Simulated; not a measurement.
# ZrOs: the cost of one run

Method: DFT PBE, scalar-relativistic, plane waves, PAW.

### 1 The starting structure

The structure is cubic, space group Pm-3m (No. 221). The conventional cell has a = 3.263 Å, b = 3.263 Å, c = 3.263 Å, α = 90.00°, β = 90.00°, γ = 90.00°. Zr (site symmetry m-3m) has 8 Os at 2.83 Å as nearest neighbours. Os (site symmetry m-3m) is surrounded by 8 Zr at 2.83 Å.

Coordinates:

```cif
data_structure
_symmetry_space_group_name_H-M 'P 1'
_symmetry_Int_Tables_number 1
_cell_length_a 3.2630
_cell_length_b 3.2630
_cell_length_c 3.2630
_cell_angle_alpha 90.000
_cell_angle_beta 90.000
_cell_angle_gamma 90.000
_cell_volume 34.74
loop_
_atom_site_label
_atom_site_type_symbol
_atom_site_fract_x
_atom_site_fract_y
_atom_site_fract_z
_atom_site_occupancy
Zr1 Zr 0.50000 0.50000 0.50000 1
Os1 Os 0.00000 0.00000 0.00000 1
```

This is candidate A: structure reported for this formula (Pm-3m, No. 221).

(A quick probe on a coarse mesh, which set the mesh and smearing, is not shown.)

### 3 Rough relaxation on the coarse mesh (candidate A)

Contents of input.yaml:

```yaml
crystal:
  lattice:
    - [3.263, 0.0, 0.0]
    - [0.0, 3.263, 0.0]
    - [0.0, 0.0, 3.263]
  atoms:
    - { symbol: Zr, position: [0.5, 0.5, 0.5] }
    - { symbol: Os, position: [0.0, 0.0, 0.0] }
basis:
  ecutwfc: 420
kpoints:
  mp_grid: { grid: [6, 6, 6] }
hamiltonian:
  xc: pbe
scf:
  occupations: { method: gaussian, width: 0.1 }
  lower_state_search: "off"
output:
  forces: true
  stress: true
  eigenvalues: true
relax:
  adjacent_minimum: "off"
  f_tol: 0.04
  max_steps: 70
  cell: { stress_tol: 0.4 }
```

On the command line:

```
dft run input.yaml --threads 1 --pin off --max-ram 2560MiB --backend cpu --events-out ev --progress --plain --runs-dir out
```

Q: Estimate wall time and peak memory on 1 thread of Arm Neoverse N1, shared host.

About 6.3 s, with a peak of 0.3 GiB.
